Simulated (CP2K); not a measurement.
# AM1 run of AlH3O3 (SMILES [OH][Al]([OH])[OH]), part 2 of 2

CP2K 2026.2. Earlier steps stand in the parts before.

**3. The distorted shape, same level**

gas.inp

```
&GLOBAL
   PROJECT_NAME gas
   RUN_TYPE ENERGY_FORCE
   PRINT_LEVEL MEDIUM
&END GLOBAL
&FORCE_EVAL
   METHOD Quickstep
   &DFT
      &QS
         METHOD AM1
         EPS_DEFAULT 1.0E-10
         &SE
            &COULOMB
               CUTOFF [angstrom] 50
               RC_RANGE [angstrom] 0
            &END COULOMB
            &EXCHANGE
               CUTOFF [angstrom] 50
               RC_RANGE [angstrom] 0
            &END EXCHANGE
         &END SE
      &END QS
      &POISSON
         PERIODIC NONE
         POISSON_SOLVER ANALYTIC
      &END POISSON
      &SCF
         SCF_GUESS ATOMIC
         EPS_SCF 1.0E-06
         MAX_SCF 80
         &DIAGONALIZATION
            ALGORITHM STANDARD
         &END DIAGONALIZATION
         &MIXING
            METHOD DIRECT_P_MIXING
            ALPHA 0.4
         &END MIXING
      &END SCF
      &PRINT
         &MOMENTS
            PERIODIC F
            REFERENCE COM
            MAX_MOMENT 1
         &END MOMENTS
         &MO ON
            ENERGIES T
            OCCUPATION_NUMBERS T
            NDIGITS 6
            &EACH
               QS_SCF 0
            &END EACH
            ADD_LAST NUMERIC
         &END MO
         &HIRSHFELD OFF
         &END HIRSHFELD
      &END PRINT
   &END DFT
   &SUBSYS
      &CELL
         ABC 13.7 14 11.4
         PERIODIC NONE
      &END CELL
      &COORD
         Al     0.204488     0.043252     0.002828
         O      1.530361     0.157234     0.559528
         H      2.373138    -0.372210     0.536318
         O     -1.041591     1.212844     0.231215
         H     -0.929112     2.095101     0.471128
         O     -0.634038    -1.292628    -0.658029
         H     -1.342333    -1.860413    -0.819636
      &END COORD
      &TOPOLOGY
         &CENTER_COORDINATES
         &END CENTER_COORDINATES
      &END TOPOLOGY
   &END SUBSYS
   &PRINT
      &FORCES ON
      &END FORCES
   &END PRINT
&END FORCE_EVAL
```

Run with:

```console
$ OMP_NUM_THREADS=1 cp2k.psmp -i gas.inp > gas.out 2>&1
```

What it wrote:

```text
CP2K| version string:                                       CP2K version 2026.2
 CP2K| Input file name                                                   gas.inp

 GLOBAL| Basis set file name                                           BASIS_SET
 GLOBAL| Potential file name                                           POTENTIAL
 GLOBAL| Coordinate file name                                      __STD_INPUT__
 GLOBAL| Method name                                                        CP2K
 GLOBAL| Project name                                                        gas
 GLOBAL| Run type                                                   ENERGY_FORCE
 GLOBAL| FFT library                                                       FFTW3
 GLOBAL| Diagonalization library                                       ScaLAPACK
 GLOBAL| Global print level                                               MEDIUM
 GLOBAL| Total number of message passing processes                             1
 GLOBAL| Number of threads for this process                                    1
 GLOBAL| CPU model name                                 Intel(R) Xeon(R) 6975P-C

 CELL| Volume [angstrom^3]:                                          2186.520000
 CELL| Vector a [angstrom]:      13.700     0.000     0.000   |a| =    13.700000
 CELL| Vector b [angstrom]:       0.000    14.000     0.000   |b| =    14.000000
 CELL| Vector c [angstrom]:       0.000     0.000    11.400   |c| =    11.400000
 CELL| Angle (b,c), alpha [degree]:                                    90.000000
 CELL| Angle (a,c), beta  [degree]:                                    90.000000
 CELL| Angle (a,b), gamma [degree]:                                    90.000000
 CELL| Numerically orthorhombic:                                             YES
 CELL| Periodicity                                                          NONE

 GENERATE|  Preliminary Number of Bonds generated:                             0
 GENERATE|  Achieved consistency in connectivity generation.

                                   2008 - 2015

 SEMIEMPIRICAL|                             Coulomb Integral cutoff/taper values
 SEMIEMPIRICAL| Cutoff [a.u.]                                             94.486
 SEMIEMPIRICAL| Taper  [a.u.]                                             94.486
 SEMIEMPIRICAL| Range  [a.u.]                                              0.000

 SEMIEMPIRICAL|                            Exchange Integral cutoff/taper values
 SEMIEMPIRICAL| Cutoff [a.u.]                                             94.486
 SEMIEMPIRICAL| Taper  [a.u.]                                             94.486
 SEMIEMPIRICAL| Range  [a.u.]                                              0.000

 ATOMIC KIND INFORMATION

  1. Atomic kind: Al                                    Number of atoms:       1

     Orbital Basis Set                                          Aluminium_STO-6G

       Number of orbital shell sets:                                           2
       Number of orbital shells:                                               2
       Number of primitive Cartesian functions:                               12
       Number of Cartesian basis functions:                                    4
       Number of spherical basis functions:                                    4
       Norm type:                                                              2

     AE Potential information for                                      Aluminium
       Gaussian exponent of the core charge distribution:               1.436369
       Electronic configuration (s p d ...):                       2   1   0   0

  2. Atomic kind: O                                     Number of atoms:       3

     Orbital Basis Set                                             Oxygen_STO-6G

       Number of orbital shell sets:                                           2
       Number of orbital shells:                                               2
       Number of primitive Cartesian functions:                               12
       Number of Cartesian basis functions:                                    4
       Number of spherical basis functions:                                    4
       Norm type:                                                              2

     AE Potential information for                                         Oxygen
       Gaussian exponent of the core charge distribution:               3.753049
       Electronic configuration (s p d ...):                       2   4   0   0

  3. Atomic kind: H                                     Number of atoms:       3

     Orbital Basis Set                                           Hydrogen_STO-6G

       Number of orbital shell sets:                                           1
       Number of orbital shells:                                               1
       Number of primitive Cartesian functions:                                6
       Number of Cartesian basis functions:                                    1
       Number of spherical basis functions:                                    1
       Norm type:                                                              2

     AE Potential information for                                       Hydrogen
       Gaussian exponent of the core charge distribution:              12.500000
       Electronic configuration (s p d ...):                       1   0   0   0

 MOLECULE KIND INFORMATION

 All atoms are their own molecule, skipping detailed information

 TOTAL NUMBERS AND MAXIMUM NUMBERS

  Total number of            - Atomic kinds:                                   3
                             - Atoms:                                          7
                             - Shell sets:                                    11
                             - Shells:                                        11
                             - Primitive Cartesian functions:                 66
                             - Cartesian basis functions:                     19
                             - Spherical basis functions:                     19

  Maximum angular momentum of the orbital basis functions:                     1

 MODULE QUICKSTEP: ATOMIC COORDINATES IN ANGSTROM

   Atom Kind Element         X             Y             Z       Z(eff)     Mass
      1    1 Al   13      6.539086      6.925908      5.832882   3.0000  26.9815
      2    2 O     8      7.864959      7.039890      6.389582   6.0000  15.9994
      3    3 H     1      8.707736      6.510446      6.366372   1.0000   1.0079
      4    2 O     8      5.293007      8.095500      6.061269   6.0000  15.9994
      5    3 H     1      5.405486      8.977757      6.301182   1.0000   1.0079
      6    2 O     8      5.700560      5.590028      5.172025   6.0000  15.9994
      7    3 H     1      4.992265      5.022243      5.010418   1.0000   1.0079

 SCF PARAMETERS         Density guess:                                    ATOMIC
                        --------------------------------------------------------
                        max_scf:                                              80
                        max_scf_history:                                       0
                        max_diis:                                              4
                        --------------------------------------------------------
                        eps_scf:                                        1.00E-06
                        eps_scf_history:                                0.00E+00
                        eps_diis:                                       1.00E-01
                        eps_eigval:                                     1.00E-05
                        --------------------------------------------------------
                        level_shift [a.u.]:                             0.000000
                        --------------------------------------------------------
                        Mixing method:                           DIRECT_P_MIXING
                        --------------------------------------------------------
                        No outer SCF

 PW_GRID| Information for grid number                                          1
 PW_GRID| Cutoff [a.u.]                                                      1.0
 PW_GRID| spherical cutoff:                                                   NO
 PW_GRID|   Bounds   1             -6       5                Points:          12
 PW_GRID|   Bounds   2             -6       5                Points:          12
 PW_GRID|   Bounds   3             -4       4                Points:           9
 PW_GRID| Volume element (a.u.^3)   11.39         Volume (a.u.^3)     14755.3685
 PW_GRID| Grid span                                                    FULLSPACE

 POISSON| Solver                                                        ANALYTIC
 POISSON| Periodicity                                                       NONE

 Extrapolation method: initial_guess

 Number of electrons:                                                         24
 Number of occupied orbitals:                                                 12
 Number of molecular orbitals:                                                12

 Number of orbital functions:                                                 19
 Number of independent orbital functions:                                     19

 SCF WAVEFUNCTION OPTIMIZATION

  Step     Update method      Time    Convergence         Total energy    Change
  ------------------------------------------------------------------------------
     1 P_Mix/Diag. 0.40E+00    0.0     0.76915512       -33.4240098204 -3.34E+01
     2 P_Mix/Diag. 0.40E+00    0.0     0.49718848       -35.2631636920 -1.84E+00
     3 P_Mix/Diag. 0.40E+00    0.0     0.31579498       -36.5286385048 -1.27E+00
     4 P_Mix/Diag. 0.40E+00    0.0     0.19937098       -37.3529383311 -8.24E-01
     5 P_Mix/Diag. 0.40E+00    0.0     0.12573715       -37.8738818905 -5.21E-01
     6 P_Mix/Diag. 0.40E+00    0.0     0.07944246       -38.1973567394 -3.23E-01
     7 DIIS/Diag.  0.91E-02    0.0     0.07188051       -38.3960832992 -1.99E-01
     8 DIIS/Diag.  0.71E-03    0.0     0.00546459       -38.7039112560 -3.08E-01
     9 DIIS/Diag.  0.33E-02    0.0     0.00711901       -38.7038731839  3.81E-05
    10 DIIS/Diag.  0.53E-02    0.0     0.00786196       -38.7037904215  8.28E-05
    11 DIIS/Diag.  0.39E-03    0.0     0.00071624       -38.7039152721 -1.25E-04
    12 DIIS/Diag.  0.43E-04    0.0     0.00011941       -38.7039162400 -9.68E-07
    13 DIIS/Diag.  0.49E-05    0.0     0.00001347       -38.7039162636 -2.36E-08
    14 DIIS/Diag.  0.25E-05    0.0     0.00000980       -38.7039162640 -4.27E-10
    15 DIIS/Diag.  0.62E-06    0.0     0.00000290       -38.7039162642 -1.55E-10
    16 DIIS/Diag.  0.18E-06    0.0     0.00000037       -38.7039162642 -1.02E-11

  *** SCF run converged in    16 steps ***

  Core-core repulsion energy [eV]:                           1323.39215251749806
  Core Hamiltonian energy [eV]:                             -1806.78388089594478
  Two-electron integral energy [eV]:                        -1139.59078767664732
  Electronic energy [eV]:                                   -2376.57927473426844

  Total energy [eV]:                                        -1053.18712221677038

  Atomic reference energy [eV]:                              1046.88190495239701
  Heat of formation [kcal/mol]:                              -145.40177583575229

 MO| EIGENVALUES AND OCCUPATION NUMBERS
 MO|
 MO|  Index      Eigenvalue [a.u.]        Eigenvalue [eV]             Occupation
 MO|      1              -1.354895             -36.868568               2.000000
 MO|      2              -1.281145             -34.861740               2.000000
 MO|      3              -1.256810             -34.199532               2.000000
 MO|      4              -0.693987             -18.884340               2.000000
 MO|      5              -0.655366             -17.833415               2.000000
 MO|      6              -0.611320             -16.634873               2.000000
 MO|      7              -0.524241             -14.265319               2.000000
 MO|      8              -0.497493             -13.537483               2.000000
 MO|      9              -0.449484             -12.231075               2.000000
 MO|     10              -0.425474             -11.577726               2.000000
 MO|     11              -0.404415             -11.004689               2.000000
 MO|     12              -0.400543             -10.899333               2.000000
 MO| Sum:                                                              24.000000
 MO| E(Fermi):           -0.400543 a.u.        -10.899333 eV

 POPULATION ANALYSIS

  # Atom   Element   Kind        Atomic population                    Net charge
       1      Al        1                 1.949643                      1.050357
       2      O         2                 6.566904                     -0.566904
       4      O         2                 6.554054                     -0.554054
       6      O         2                 6.716270                     -0.716270
       3      H         3                 0.713618                      0.286382
       5      H         3                 0.783995                      0.216005
       7      H         3                 0.715517                      0.284483
 # Total charge                          24.000000                     -0.000000

 SE_DIPOLE| Dipole type                                             non-periodic
 SE_DIPOLE| Moment [a.u.]          -1.04687051       0.10195553      -0.04148871
 SE_DIPOLE| Moment [Debye]         -2.66087918       0.25914509      -0.10545377
 SE_DIPOLE| Derivative [a.u.]       0.00000000       0.00000000       0.00000000

 ENERGY| Total FORCE_EVAL ( QS ) energy [hartree]            -38.703916264186013

 FORCES| Atomic forces [hartree/bohr]
 FORCES|   Atom     x               y               z               |f|
 FORCES|      1 -2.49384009E-01 -2.64928089E-02 -8.64095376E-02   2.65256218E-01
 FORCES|      2  2.39200145E-01  2.48200476E-05  8.23168594E-02   2.52967934E-01
 FORCES|      3 -2.96797144E-02  1.71411655E-02  7.60768549E-04   3.42824120E-02
 FORCES|      4 -5.89564990E-03 -2.82675212E-02 -9.23386041E-03   3.03162600E-02
 FORCES|      5  1.42322350E-02  2.04046206E-02  6.60755045E-03   2.57403337E-02
 FORCES|      6  4.76853372E-02  8.82507222E-03 -1.64801067E-03   4.85230793E-02
 FORCES|      7 -1.61583440E-02  8.36465187E-03  7.60623029E-03   1.97209082E-02
 FORCES| Sum     1.38777878E-16 -3.46944695E-16 -2.84494650E-16
 FORCES| Total atomic force                                       4.69645746E-16

 MEMORY| Estimated peak process memory [MiB]                                 187

 -------------------------------------------------------------------------------
 ----                             MULTIGRID INFO                            ----
 -------------------------------------------------------------------------------
 total grid count     :           930              cutoff [a.u.]            1.00

 -------------------------------------------------------------------------------
 -                                                                             -
 -                                T I M I N G                                  -
 -                                                                             -
 -------------------------------------------------------------------------------
 SUBROUTINE                       CALLS  ASD         SELF TIME        TOTAL TIME
                                MAXIMUM       AVERAGE  MAXIMUM  AVERAGE  MAXIMUM
 CP2K                                 1  1.0    0.003    0.003    0.023    0.023
 qs_forces                            1  2.0    0.000    0.000    0.016    0.016
 qs_energies                          1  3.0    0.000    0.000    0.015    0.015
 scf_env_do_scf                       1  4.0    0.000    0.000    0.014    0.014
 scf_env_do_scf_inner_loop           16  5.0    0.001    0.001    0.014    0.014
 qs_scf_new_mos                      16  6.0    0.000    0.000    0.010    0.010
 calculate_dm_sparse                 16  7.0    0.000    0.000    0.005    0.005
 cp_dbcsr_plus_fm_fm_t               16  8.0    0.000    0.000    0.005    0.005
 dbcsr_multiply_generic              16  9.0    0.000    0.000    0.004    0.004
 rebuild_ks_matrix                   17  6.8    0.000    0.000    0.003    0.003
 build_se_fock_matrix                17  7.8    0.000    0.000    0.003    0.003
 qs_ks_update_qs_env                 16  6.0    0.000    0.000    0.003    0.003
 qs_init_subsys                       1  2.0    0.000    0.000    0.003    0.003
 build_fock_matrix_coulomb           17  8.8    0.001    0.001    0.002    0.002
 eigensolver_simple                  16  7.0    0.000    0.000    0.002    0.002
 -------------------------------------------------------------------------------

 -------------------------------------------------------------------------------
```

Run time: 0.89 s. Hardware: 1 thread of Intel Xeon 6975P-C (Granite Rapids), shared host; peak memory 0.18 GiB.

**4. Summary of results**

What follows sums up all 2 parts.

Level: AM1.

| quantity | value |
| --- | --- |
| first shape: total energy | -38.77032 Eh |
| first shape: dipole moment | 0.04 D |
| first shape: HOMO energy | -11.65 eV |
| first shape: heat of formation at this unrelaxed shape | -187.1 kcal/mol |
| first shape: largest force on an atom | 2.236 eV/Å |
| distorted shape: total energy | -38.70392 Eh |
| distorted shape: dipole moment | 2.68 D |
| distorted shape: HOMO energy | -10.90 eV |
| distorted shape: heat of formation at this unrelaxed shape | -145.4 kcal/mol |
| distorted shape: largest force on an atom | 13.640 eV/Å |
| energy change with the atoms displaced | 1.807 eV |

**Reading.** With the atoms displaced the energy rises by 1.81 eV (42 kcal/mol). The first shape isn't relaxed at this level, so the change isn't measured from a minimum. The largest force (first shape) is 2.24 eV/Å: the shape isn't a stationary point for this species at this level.
